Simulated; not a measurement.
# Ni2H: a trial structure relaxed

Aim: relax Ni2H from this start, CaC2 type (I4/mmm, No. 139), and see where it ends.

Program: an electronic-structure code. Level of theory: DFT PBE, scalar-relativistic, plane waves, PAW. These are calculated values, not measurements.

## 1. The system as given

The structure is tetragonal, space group I4/mmm (No. 139). The conventional cell has a = 3.063 Å, b = 3.063 Å, c = 5.023 Å, α = 90.00°, β = 90.00°, γ = 90.00°. Ni (site symmetry 4mm) has 1 Ni at 0.93 Å as nearest neighbours. H (site symmetry 4/mmm) has 10 Ni at 2.04 to 2.22 Å as nearest neighbours.

As a file:

```xyz
3
Lattice="-1.5313 1.5313 2.5116 1.5313 -1.5313 2.5116 1.5313 1.5313 -2.5116" Properties=species:S:1:pos:R:3 pbc="T T T"
Ni    0.0000    0.0000    2.9787
Ni    0.0000    0.0000    2.0444
H     0.0000    0.0000    0.0000
```

## 2. Probe: one point at the start

input.yaml

```yaml
crystal:
  lattice:
    - [-1.5313472603, 1.5313472603, 2.511566972]
    - [1.5313472603, -1.5313472603, 2.511566972]
    - [1.5313472603, 1.5313472603, -2.511566972]
  atoms:
    - { symbol: Ni, position: [0.593, 0.593, 0.0], spin: 2.0 }
    - { symbol: Ni, position: [0.407, 0.407, 0.0], spin: 2.0 }
    - { symbol: H, position: [0.0, 0.0, 0.0] }
basis:
  ecutwfc: 420
kpoints:
  mp_grid: { grid: [8, 8, 8] }
hamiltonian:
  xc: pbe
scf:
  occupations: { method: gaussian, width: 0.1 }
  lower_state_search: "off"
output:
  forces: true
  stress: true
  eigenvalues: true
  populations: true
magnetization:
  spin_polarized: true
```

On the command line:

```bash
$ dft run input.yaml --threads 1 --pin off --max-ram 2560MiB --backend cpu --events-out ev --progress --plain --runs-dir out
```

Standard output, shortened:

```text
[...]
SCF converged after 13 iterations
Magnetization: 0.6522 μB (18.8261 up, 18.1739 down)
Absolute magnetization: 0.7042 μB (∫|ρ↑−ρ↓|, with the PAW one-centre terms)
Spin contamination: 0.0044 ħ² per cell (⟨S²⟩ above its minimum at these occupations)
Per-site moments (μB) at R_I (Å): [(0.1803426630464577, 0.3853999518533999), (0.1803426630464577, 0.3853999518533999), (0.000718963089530519, 0.8433214000232999)]
Free energy (F): -11597.502995 eV
[...]
E sigma→0 (E₀):  -11597.496973 eV
Entropy (-TS):   -0.012044 eV (-4.015 meV/atom)
Fermi energy:    18.038725 eV
[...]
--- Forces (eV/Å), atoms counted from 1 ---
  atom   1  Ni    -0.00000000     0.00000000   631.27823787
  atom   2  Ni     0.00000000     0.00000000  -631.27823787
  atom   3  H      0.00000000     0.00000000     0.00000000
[...]
--- Stress (GPa, compression-positive) ---
        4.295135      -0.000000      -0.000000
       -0.000000       4.295135      -0.000000
       -0.000000       0.000000    3986.736323
  P = ⅓ Tr σ = 1331.7755 GPa (13317.755 kbar)
--- Band table (eV; the first three rows and the last of 118) ---
[... band rows left out ...]
[...]
--- Löwdin populations: 3 sites ---
  site symbol       q [e]    m [muB]
     0     Ni     17.3918     0.3189
     1     Ni     17.3918     0.3189
     2      H      1.3855     0.0087
  spilling = 0.022456 (of n_electrons = 37.000000)
```

Wall time 15 s (1 thread of AMD EPYC 7R43 (Zen 3), shared host); peak memory 0.37 GiB.

By site:

| atom | moment in the atom's sphere (μB) | Löwdin electrons |
| --- | --- | --- |
| Ni1 | 0.18 | 17.39 |
| Ni2 | 0.18 | 17.39 |
| H3 | 0.00 | 1.39 |

The Löwdin counts miss 0.83 of the 37 electrons, which the atomic orbitals do not span, so they are no charges.

Read-out: pressure 1331.8 GPa, largest force 631.28 eV/Å, gap on this mesh none (metal). With stress or forces this large, a rough relaxation on a coarse mesh goes ahead of the careful one.

(Part 1 of 3 ends here.)
